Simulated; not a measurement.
# Hg2Pb: what a guessed cell relaxes into, part 3 of 4

Where does this trial cell of Hg2Pb go when cell and atoms are let free, and does the end survive a random kick?

DFT PBE, scalar-relativistic, plane waves, PAW.

### 7 A loose first relaxation (after the kick)

input.yaml

```yaml
crystal:
  lattice:
    - [3.4294409996, 0.0, 0.0]
    - [0.002754498, 5.9252848747, 0.0]
    - [0.1185430977, 0.8466111934, 8.5739614161]
  atoms:
    - { symbol: Hg, position: [0.9522462624, 0.7244306392, 0.6553163762] }
    - { symbol: Hg, position: [0.4503061901, 0.2258893168, 0.657542828] }
    - { symbol: Hg, position: [0.4496168285, 0.894294264, 0.3439992913] }
    - { symbol: Hg, position: [0.9522857727, 0.3962932751, 0.3463923923] }
    - { symbol: Pb, position: [0.0975214457, 0.8793145662, 0.9960110585] }
    - { symbol: Pb, position: [0.5980235005, 0.3797779388, 0.0007380536] }
basis:
  ecutwfc: 420
kpoints:
  mp_grid: { grid: [6, 4, 2] }
hamiltonian:
  xc: pbe
scf:
  occupations: { method: gaussian, width: 0.1 }
  lower_state_search: "off"
output:
  forces: true
  stress: true
  eigenvalues: true
relax:
  adjacent_minimum: "off"
  f_tol: 0.04
  max_steps: 70
  cell: { stress_tol: 0.4 }
```

Started as:

```
$ dft run input.yaml --threads 1 --pin off --max-ram 3072MiB --backend cpu --events-out ev --progress --plain --runs-dir out
```

Output:

```text
Warning: RAYON_NUM_THREADS=1 ignored (pool sized by the plan → 1); use --threads N
Engine: dft, aarch64-unknown-linux-gnu
Pseudopotentials: kind: paw
Pseudopotential: Hg, paw, valence charge 20, recommended cutoff 420 eV (normal), Hg.paw
Pseudopotential: Pb, paw, valence charge 14, recommended cutoff 420 eV (normal), Pb.paw
Functional definition: PBE
  parameter kappa = 0.804
  parameter beta = 0.06672455060314922
  exchange = pbe_x(kappa = kappa, mu = beta*pi^2/3)
  correlation = pbe_c(beta = beta)
Crystal: 6 atoms, lattice volume = 174.226 Å³
Basis set: ecut = 420 eV, 3415 PW (Γ), exchange–correlation on 48×80×120 points (8 copies of the dense FFT grid, shifted against one another)
Bands: 65, of which v1, the nominal top of the filled ones, is band 54 counted from 1 (53 counted from 0)
Symmetry: 1 space group operations
Space group: P1 (ITA 1), of the structure as read, at distance tolerance 5.6e-5 Å
k-points: 28 of 48 (time reversal used)
Non-local potential: Hg, projectors of the file, l = 0: 3, l = 1: 2, l = 2: 2, l = 3: 1
Non-local potential: Pb, projectors of the file, l = 0: 2, l = 1: 2, l = 2: 2, l = 3: 2
PAW form: soft (Blöchl's): semilocal exchange-correlation on the pseudo side does not see the compensation charge
PAW one-centre angular grid: Hg, 590 points (default); XC on 64 Gauss nodes
PAW one-centre angular grid: Pb, 590 points (default); XC on 64 Gauss nodes
Initial density: superposition of atomic densities (neutral atoms: chi_scale 0, normalization atom), corrected by the library's trained network
Initial wavefunctions: pseudopotential atomic-orbital guess
Functional: x = pbe(κ = 0.804, μ = 0.2195149727645171), c = pbe(β = 0.06672455060314922)
SCF iter   1: F=—  HF=-79066.675114 eV  |F-HF|=—  |Δ(HF+E_count)|=         —  Δρ=1.96e-3  dr2=4.35e-2  ethr=1.77e-3  ⟨swp⟩=7.7  Hψ=6792  notcnv=0  defer=18
preconditioner: auto → Kerker (q_TF=auto, 2.519 Å⁻¹)  [metal: Δε(μ)=0.094 eV  Ē_g=12.531 eV  σ=0.100 eV  W_gap=0.42  n_scr=50 (ndim 8)  ℏωp=24.5 eV  f_vac=0.000  D(μ)=1.18/eV (n_scr^D=4)]
SCF iter   2: F=—  HF=-79066.675157 eV  |F-HF|=—  |Δ(HF+E_count)|=   4.32e-5  Δρ=1.39e-3  dr2=2.67e-2  ethr=4.03e-5  ⟨swp⟩=1.1  Hψ=2103  notcnv=0  defer=24
SCF iter   3: F=—  HF=-79066.670626 eV  |F-HF|=—  |Δ(HF+E_count)|=   4.53e-3  Δρ=4.32e-4  dr2=3.71e-3  ethr=2.47e-5  ⟨swp⟩=1.9  Hψ=1784  notcnv=0  defer=24
SCF iter   4: F=—  HF=-79066.669949 eV  |F-HF|=—  |Δ(HF+E_count)|=   6.78e-4  Δρ=2.01e-4  dr2=1.42e-4  ethr=3.43e-6  ⟨swp⟩=2.0  Hψ=1933  notcnv=0  defer=24
SCF iter   5: F=—  HF=-79066.669954 eV  |F-HF|=—  |Δ(HF+E_count)|=   4.89e-6  Δρ=4.91e-5  dr2=1.13e-5  ethr=1.31e-7  ⟨swp⟩=2.0  Hψ=2491  notcnv=0  defer=24
SCF iter   6: F=—  HF=-79066.669943 eV  |F-HF|=—  |Δ(HF+E_count)|=   1.04e-5  Δρ=1.71e-5  dr2=1.04e-6  ethr=1.05e-8  ⟨swp⟩=2.2  Hψ=2214  notcnv=0  defer=24
SCF iter   7: F=—  HF=-79066.669943 eV  |F-HF|=—  |Δ(HF+E_count)|=   1.24e-7  Δρ=5.90e-6  dr2=1.14e-7  ethr=9.62e-10  ⟨swp⟩=2.2  Hψ=2559  notcnv=0  defer=24
SCF iter   8: F=-79066.669943 eV  HF=-79066.669943 eV  |F-HF|=9.91e-9  |Δ(HF+E_count)|=   6.14e-9  Δρ=1.85e-6  dr2=1.78e-8  ethr=9.26e-11  ⟨swp⟩=10.4  Hψ=7422  notcnv=0
SCF 1 converged in 8 iterations: F = -79066.669943 eV  dr2 = 1.78e-8
relax step   1: F+E_penalty+E_count = -79066.66994322 eV  Δ(F+E_penalty+E_count) = +0.000e0 eV  max|allowed force component| = 5.452e-2 eV/Å  Δτ_max = 0.0000 Å  P = -0.161 GPa  Ω = 174.226 Å³  (8 SCF iters, dr2 threshold 1.00e-7 eV, accepted)
Crystal: 6 atoms, lattice volume = 173.489 Å³
Basis set: ecut = 420 eV, 3391 PW (Γ), exchange–correlation on 48×80×120 points (8 copies of the dense FFT grid, shifted against one another)
Initial density: handed on by an earlier stage of this run
Initial wavefunctions: those handed on with the density
iter 1 solved again at ethr=1.84e-6 eV; its pass at ethr=3.10e-3 eV (dr2=1.98e-3 eV) is discarded
SCF iter   1: F=—  HF=-79066.703836 eV  |F-HF|=—  |Δ(HF+E_count)|=         —  Δρ=8.42e-4  dr2=2.00e-3  ethr=1.84e-6  ⟨swp⟩=1.9  Hψ=9637  notcnv=0
preconditioner: auto → Resta (q_TF=auto, 2.521 Å⁻¹)  ε∞=4.8  [insulator: Δε(μ)=0.248 eV  Ē_g=12.552 eV  σ=0.100 eV  W_gap=0.82  n_scr=48 (ndim 8)  ℏωp=24.6 eV  f_vac=0.000  D(μ)=1.05/eV (n_scr^D=2)  ε∞_Penn≈4.8]
SCF iter   2: F=—  HF=-79066.703509 eV  |F-HF|=—  |Δ(HF+E_count)|=   3.28e-4  Δρ=4.36e-4  dr2=3.64e-4  ethr=1.84e-6  ⟨swp⟩=1.6  Hψ=1889  notcnv=0
SCF iter   3: F=—  HF=-79066.703466 eV  |F-HF|=—  |Δ(HF+E_count)|=   4.22e-5  Δρ=1.21e-4  dr2=2.93e-5  ethr=3.37e-7  ⟨swp⟩=2.1  Hψ=2773  notcnv=0
SCF iter   4: F=—  HF=-79066.703469 eV  |F-HF|=—  |Δ(HF+E_count)|=   2.25e-6  Δρ=2.50e-5  dr2=1.38e-6  ethr=2.72e-8  ⟨swp⟩=2.0  Hψ=2620  notcnv=0
SCF iter   5: F=-79066.703469 eV  HF=-79066.703469 eV  |F-HF|=9.56e-9  |Δ(HF+E_count)|=   2.42e-7  Δρ=7.22e-6  dr2=8.10e-8  ethr=5.56e-10  ⟨swp⟩=7.1  Hψ=7885  notcnv=0
SCF 2 converged in 5 iterations: F = -79066.703469 eV  dr2 = 8.10e-8
relax step   2: F+E_penalty+E_count = -79066.70346885 eV  Δ(F+E_penalty+E_count) = -3.353e-2 eV  max|allowed force component| = 4.588e-2 eV/Å  Δτ_max = 0.0208 Å  P = -0.011 GPa  Ω = 173.489 Å³  energy of the carried Pulay correction = +1.788e-4 eV  (5 SCF iters, dr2 threshold 6.00e-7 eV, accepted)
Crystal: 6 atoms, lattice volume = 173.959 Å³
Basis set: ecut = 420 eV, 3383 PW (Γ), exchange–correlation on 48×80×120 points (8 copies of the dense FFT grid, shifted against one another)
iter 1 solved again at ethr=1.43e-5 eV; its pass at ethr=3.10e-3 eV (dr2=1.54e-2 eV) is discarded
SCF iter   1: F=—  HF=-79066.729969 eV  |F-HF|=—  |Δ(HF+E_count)|=         —  Δρ=3.04e-3  dr2=1.56e-2  ethr=1.43e-5  ⟨swp⟩=2.2  Hψ=10246  notcnv=0
preconditioner: auto → Resta (q_TF=auto, 2.520 Å⁻¹)  ε∞=4.8  [insulator: Δε(μ)=0.212 eV  Ē_g=12.573 eV  σ=0.100 eV  W_gap=0.81  n_scr=50 (ndim 8)  ℏωp=24.5 eV  f_vac=0.000  D(μ)=1.08/eV (n_scr^D=2)  ε∞_Penn≈4.8]
SCF iter   2: F=—  HF=-79066.726895 eV  |F-HF|=—  |Δ(HF+E_count)|=   3.07e-3  Δρ=1.57e-3  dr2=3.57e-3  ethr=1.43e-5  ⟨swp⟩=2.0  Hψ=2215  notcnv=0
SCF iter   3: F=—  HF=-79066.726400 eV  |F-HF|=—  |Δ(HF+E_count)|=   4.95e-4  Δρ=2.94e-4  dr2=1.43e-4  ethr=3.31e-6  ⟨swp⟩=2.0  Hψ=2825  notcnv=0
SCF iter   4: F=—  HF=-79066.726407 eV  |F-HF|=—  |Δ(HF+E_count)|=   6.93e-6  Δρ=7.15e-5  dr2=1.40e-5  ethr=1.33e-7  ⟨swp⟩=2.0  Hψ=2601  notcnv=0
SCF iter   5: F=—  HF=-79066.726408 eV  |F-HF|=—  |Δ(HF+E_count)|=   8.49e-7  Δρ=2.13e-5  dr2=7.22e-7  ethr=1.29e-8  ⟨swp⟩=2.1  Hψ=2722  notcnv=0
SCF iter   6: F=-79066.726409 eV  HF=-79066.726409 eV  |F-HF|=3.00e-9  |Δ(HF+E_count)|=   3.42e-7  Δρ=5.47e-6  dr2=4.93e-8  ethr=5.56e-10  ⟨swp⟩=6.6  Hψ=7400  notcnv=0
SCF 3 converged in 6 iterations: F = -79066.726409 eV  dr2 = 4.93e-8
relax step   3: F+E_penalty+E_count = -79066.72640854 eV  Δ(F+E_penalty+E_count) = -2.294e-2 eV  max|allowed force component| = 1.526e-1 eV/Å  Δτ_max = 0.0911 Å  P = +0.177 GPa  Ω = 173.959 Å³  energy of the carried Pulay correction = +6.483e-5 eV  (6 SCF iters, dr2 threshold 6.00e-7 eV, accepted)
[... 10 lines left out ...]
relax step   4: F+E_penalty+E_count = -79066.72844274 eV  Δ(F+E_penalty+E_count) = -2.034e-3 eV  max|allowed force component| = 2.115e-1 eV/Å  Δτ_max = 0.0965 Å  P = +0.180 GPa  Ω = 174.896 Å³  energy of the carried Pulay correction = -1.613e-4 eV  (5 SCF iters, dr2 threshold 6.00e-7 eV, accepted)
[... 10 lines left out ...]
relax step   5: F+E_penalty+E_count = -79066.74057077 eV  Δ(F+E_penalty+E_count) = -1.213e-2 eV  max|allowed force component| = 2.693e-2 eV/Å  Δτ_max = 0.1967 Å  P = +0.185 GPa  Ω = 174.352 Å³  energy of the carried Pulay correction = -3.036e-5 eV  (6 SCF iters, dr2 threshold 6.00e-7 eV, accepted)
[... 10 lines left out ...]
relax step   6: F+E_penalty+E_count = -79066.75225676 eV  Δ(F+E_penalty+E_count) = -1.169e-2 eV  max|allowed force component| = 1.149e-2 eV/Å  Δτ_max = 0.0833 Å  P = -0.077 GPa  Ω = 176.110 Å³  energy of the carried Pulay correction = -4.511e-4 eV  (5 SCF iters, dr2 threshold 6.00e-7 eV, accepted)
[... 12 lines left out ...]
relax step   7: F+E_penalty+E_count = -79066.75422256 eV  Δ(F+E_penalty+E_count) = -1.966e-3 eV  max|allowed force component| = 1.454e-2 eV/Å  Δτ_max = 0.0685 Å  P = -0.012 GPa  Ω = 175.842 Å³  energy of the carried Pulay correction = -3.874e-4 eV  (7 SCF iters, accepted)
[... 12 lines left out ...]
relax step   8: F+E_penalty+E_count = -79066.75548894 eV  Δ(F+E_penalty+E_count) = -1.266e-3 eV  max|allowed force component| = 1.822e-2 eV/Å  Δτ_max = 0.0751 Å  P = +0.000 GPa  Ω = 175.843 Å³  energy of the carried Pulay correction = -3.877e-4 eV  (7 SCF iters, accepted)
[... 11 lines left out ...]
relax step   9: F+E_penalty+E_count = -79066.75629831 eV  Δ(F+E_penalty+E_count) = -8.094e-4 eV  max|allowed force component| = 1.726e-2 eV/Å  Δτ_max = 0.0601 Å  P = +0.013 GPa  Ω = 175.793 Å³  energy of the carried Pulay correction = -3.757e-4 eV  (7 SCF iters, accepted)
Initial wavefunctions: pseudopotential atomic-orbital guess (no wavefunctions were taken with the density)
iter 1 solved again at ethr=4.62e-8 eV; its pass at ethr=3.10e-3 eV (dr2=4.99e-5 eV) is discarded
SCF iter   1: F=—  HF=-79066.755270 eV  |F-HF|=—  |Δ(HF+E_count)|=         —  Δρ=2.62e-4  dr2=5.44e-6  ethr=4.62e-8  ⟨swp⟩=3.6  Hψ=11763  notcnv=0
preconditioner: auto → Resta (q_TF=auto, 2.516 Å⁻¹)  ε∞=4.8  [insulator: Δε(μ)=0.210 eV  Ē_g=12.554 eV  σ=0.100 eV  W_gap=0.57  n_scr=50 (ndim 8)  ℏωp=24.4 eV  f_vac=0.000  D(μ)=0.67/eV (n_scr^D=2)  ε∞_Penn≈4.8]
SCF iter   2: F=—  HF=-79066.756111 eV  |F-HF|=—  |Δ(HF+E_count)|=   8.41e-4  Δρ=1.33e-4  dr2=1.41e-6  ethr=5.03e-9  ⟨swp⟩=2.0  Hψ=2135  notcnv=0
SCF iter   3: F=—  HF=-79066.756397 eV  |F-HF|=—  |Δ(HF+E_count)|=   2.86e-4  Δρ=3.29e-6  dr2=1.06e-8  ethr=1.31e-9  ⟨swp⟩=2.0  Hψ=2605  notcnv=0
SCF iter   4: F=-79066.756397 eV  HF=-79066.756397 eV  |F-HF|=1.27e-9  |Δ(HF+E_count)|=   1.23e-8  Δρ=1.16e-6  dr2=7.56e-10  ethr=3.56e-12  ⟨swp⟩=7.0  Hψ=7194  notcnv=0
SCF 10 converged in 4 iterations: F = -79066.756397 eV  dr2 = 7.56e-10
relax step  10: F+E_penalty+E_count = -79066.75639697 eV  Δ(F+E_penalty+E_count) = -9.866e-5 eV  max|allowed force component| = 1.717e-2 eV/Å  Δτ_max = 0.0000 Å  P = +0.009 GPa  Ω = 175.793 Å³  stress off target by 6.29e-2 GPa  SCF on the basis re-selected at this cell (its energy is not comparable with the rows above)  (4 SCF iters)
basis re-selected at this cell: Δ(F+E_penalty+E_count) = -9.866e-5 eV, ΔP = -0.004 GPa vs the last step (what re-selecting the basis moved, of the pressure what is left beyond the Pulay correction that the steps carried, after the strain that the cell walked since its last selection, with what the two solves' SCF thresholds leave and, on support functions, any second-order correction that the steps lacked; it is no measure of the basis error at this ecutwfc). This SCF's stress stands 6.29e-2 GPa from its target on what of the cell is left free (relax.cell.stress_tol is 4.00e-1 GPa) and its largest allowed force component is 1.72e-2 eV/Å (relax.f_tol is 4.00e-2 eV/Å): within both
SCF converged after 4 iterations
Free energy (F): -79066.756397 eV
Harris-Foulkes:  -79066.756397 eV  (|F-HF|=1.27e-9)
Internal energy: -79066.753065 eV  (E = F + TS)
E sigma→0 (E₀):  -79066.754731 eV
Entropy (-TS):   -0.003331 eV (-0.555 meV/atom)
Fermi energy:    11.508077 eV
--- Per-component energies (eV) ---
  E_band       = -1884.315497
  E_kinetic    = 2994.198374
  E_local      = -14554.874580  (includes V_loc(G=0)·N_el)
  E_nonlocal   = 988.763169
  E_hartree    = 6222.230068
  E_xc         = -1322.683250
  E_vxc        = -1313.075296  (∫ρ·V_xc dr)
  E_paw        = -60592.250901  (= ΣΔE_a)
  E_vpaw       = -2443.790702  (= ΣTr[D̂ρ^β])
  E_aug_tail   = 0.003816  (compensation charges beyond the density's cutoff)
  E_ewald      = -12802.139760
  E_smearing   = -0.003331  (= −TS)
  E_closure    = 0.000000  (closes the sum)
  Σ components = -79066.756397   (vs F -79066.756397, Δ=0.00e0)
--- Forces (eV/Å), atoms counted from 1 ---
  atom   1  Hg    -0.00108010    -0.00161830     0.00934153
  atom   2  Hg    -0.00085145    -0.00446945     0.00877076
  atom   3  Hg    -0.00085874    -0.00195709    -0.01359880
  atom   4  Hg    -0.00059536    -0.00516343    -0.01717012
  atom   5  Pb     0.00159319     0.00537822     0.00522617
  atom   6  Pb     0.00179162     0.00782893     0.00743164
  max |Σ_I F_I| component: 1.18e-6 eV/Å
--- Stress (GPa, compression-positive) ---
        0.047216       0.010946      -0.003817
        0.010947       0.024768       0.038557
       -0.003817       0.038557      -0.045226
  P = ⅓ Tr σ = 0.0089 GPa (0.089 kbar)
--- Band table (eV; the first three rows and the last of 28) ---
  k-point 0: bands = ["-103.3970", "-103.3966", "-103.3529", "-103.3526", "-51.8655", "-51.8638", "-51.8380", "-51.8268", "-51.8262", "-51.8222", "-51.8126", "-51.8122", "-51.7940", "-51.7847", "-51.7835", "-51.7817", "-5.9147", "-5.8885", "-5.8331", "-5.8070", "-5.7801", "-5.6832", "-5.6557", "-5.6489", "-5.6390", "-5.5202", "0.6726", "3.5590", "3.9331", "3.9750", "4.0016", "4.0308", "4.1463", "4.4582", "4.4699", "4.5055", "4.5563", "4.5890", "4.6164", "4.7941", "4.8470", "4.9821", "5.0188", "5.1477", "5.1535", "5.2439", "5.2930", "5.3949", "5.4695", "5.8600", "7.9952", "9.3022", "9.8226", "10.5207", "11.9312", "12.4350", "12.6736", "14.8789", "15.5860", "17.0439", "17.6442", "18.0811", "18.6565", "18.7758", "19.1975"]
  k-point 1: bands = ["-103.3970", "-103.3966", "-103.3529", "-103.3526", "-51.8655", "-51.8638", "-51.8380", "-51.8268", "-51.8262", "-51.8222", "-51.8126", "-51.8122", "-51.7940", "-51.7847", "-51.7835", "-51.7817", "-5.9147", "-5.8883", "-5.8331", "-5.8070", "-5.7801", "-5.6832", "-5.6557", "-5.6489", "-5.6390", "-5.5202", "0.7212", "3.4431", "3.6595", "3.9401", "4.0161", "4.0391", "4.3282", "4.3996", "4.4704", "4.5102", "4.5325", "4.5849", "4.6088", "4.6235", "4.8496", "4.9448", "4.9807", "5.1492", "5.1604", "5.2519", "5.2993", "5.3111", "5.4088", "7.7880", "8.1563", "8.7470", "8.8748", "9.5110", "12.1111", "12.5221", "13.2478", "14.9094", "16.3499", "16.9018", "17.5380", "18.1419", "18.5716", "18.6387", "18.7144"]
  k-point 2: bands = ["-103.3970", "-103.3966", "-103.3528", "-103.3527", "-51.8652", "-51.8640", "-51.8364", "-51.8284", "-51.8257", "-51.8230", "-51.8124", "-51.8122", "-51.7924", "-51.7849", "-51.7843", "-51.7822", "-5.8974", "-5.8556", "-5.8117", "-5.7848", "-5.7725", "-5.6832", "-5.6755", "-5.6738", "-5.6483", "-5.5671", "0.9355", "2.8492", "4.0260", "4.0608", "4.1004", "4.1877", "4.2389", "4.4697", "4.4900", "4.5280", "4.5642", "4.6159", "4.6257", "4.6949", "4.8149", "4.9287", "4.9431", "5.0759", "5.1739", "5.2276", "5.2768", "5.3314", "5.3631", "6.1684", "7.3226", "8.4265", "9.8047", "12.5971", "12.6283", "13.0456", "13.5675", "15.0254", "15.3364", "16.0888", "16.1458", "17.4845", "17.9092", "19.5198", "19.8956"]
  k-point 27: bands = ["-103.3969", "-103.3965", "-103.3527", "-103.3526", "-51.8643", "-51.8638", "-51.8383", "-51.8322", "-51.8292", "-51.8252", "-51.8127", "-51.8121", "-51.7944", "-51.7900", "-51.7857", "-51.7843", "-5.9534", "-5.9297", "-5.7964", "-5.7940", "-5.6916", "-5.6714", "-5.6456", "-5.6405", "-5.5331", "-5.5220", "3.2494", "3.5077", "3.9591", "3.9864", "4.0026", "4.0330", "4.2017", "4.2234", "4.4812", "4.5804", "4.6125", "4.7631", "4.8894", "5.0152", "5.0749", "5.1606", "5.1707", "5.2822", "5.3207", "5.3617", "5.3732", "5.4560", "7.9507", "8.2478", "8.5889", "8.6132", "9.0105", "9.8213", "11.7647", "12.0228", "12.0689", "12.6458", "13.3342", "13.4386", "15.0080", "15.3360", "15.5579", "16.8559", "17.6012"]
--- Relaxed structure (9 steps of the walk, 9 accepted, 1 SCFs on fresh bases) ---
  F+E_penalty+E_count = -79066.75639697 eV   max|allowed force component| = 1.717e-2 eV/Å   (the final SCF, on the basis selected at the relaxed cell)
  cell:  # Å, volume = 175.7928 Å³
    - [3.473619680289887, 0.041754316056162886, -0.1139822307115381]
    - [0.07493183171050825, 5.890816631187536, -0.31028349611428724]
    - [-0.15458960799279423, 0.3942732024045259, 8.57667444434424]
  atoms:
    - { symbol: Hg, position: [0.9205010039472085, 0.7277629390871375, 0.6519289479660703] }
    - { symbol: Hg, position: [0.4199147931548528, 0.22790259328323823, 0.6518784506164692] }
    - { symbol: Hg, position: [0.3436004783106831, 0.9105323951104523, 0.3520199343688899] }
    - { symbol: Hg, position: [0.8434362787074924, 0.41073040319250037, 0.3520923868484482] }
    - { symbol: Pb, position: [0.23630104179925798, 0.8615980279846561, 0.9960755816241976] }
    - { symbol: Pb, position: [0.7362464039805053, 0.3614736414420154, -0.003995301524074978] }
```

Wall time 3.9 min (1 thread of Arm Neoverse V2, shared host); peak memory 0.53 GiB.

The steps of the relaxation:

```
step  E - E(step 1) (eV/cell)  largest force component (eV/Å)  pressure (GPa)  volume (Å³)
   1                   0.0000                          0.0545           -0.16       174.23
   2                  -0.0335                          0.0459           -0.01       173.49
   3                  -0.0565                          0.1526            0.18       173.96
   4                  -0.0585                          0.2115            0.18       174.90
   5                  -0.0706                          0.0269            0.18       174.35
   6                  -0.0823                          0.0115           -0.08       176.11
   7                  -0.0843                          0.0145           -0.01       175.84
   8                  -0.0855                          0.0182            0.00       175.84
   9                  -0.0864                          0.0173            0.01       175.79
  10                  -0.0865                          0.0172            0.01       175.79
```

Step 1 is the start. Step 10 repeats the geometry before it on a plane-wave basis chosen anew for that cell, so its energy need not be comparable with the rows above.

|  | before | after | change |
| --- | --- | --- | --- |
| a (Å) | 3.429 | 3.476 | +1.4 % |
| b (Å) | 5.925 | 5.899 | -0.4 % |
| c (Å) | 8.616 | 8.587 | -0.3 % |
| α (°) | 84.36 | 90.40 | +7.2 % |
| β (°) | 89.21 | 92.88 | +4.1 % |
| γ (°) | 89.97 | 88.49 | -1.7 % |
| volume (Å³/atom) | 29.04 | 29.30 | +0.9 % |
| shortest distance (Å) | 3.206 | 3.073 | -4.1 % |
| space group (0.01 Å) | P1 | P1 | same |

(Part 3 of 4 ends here.)
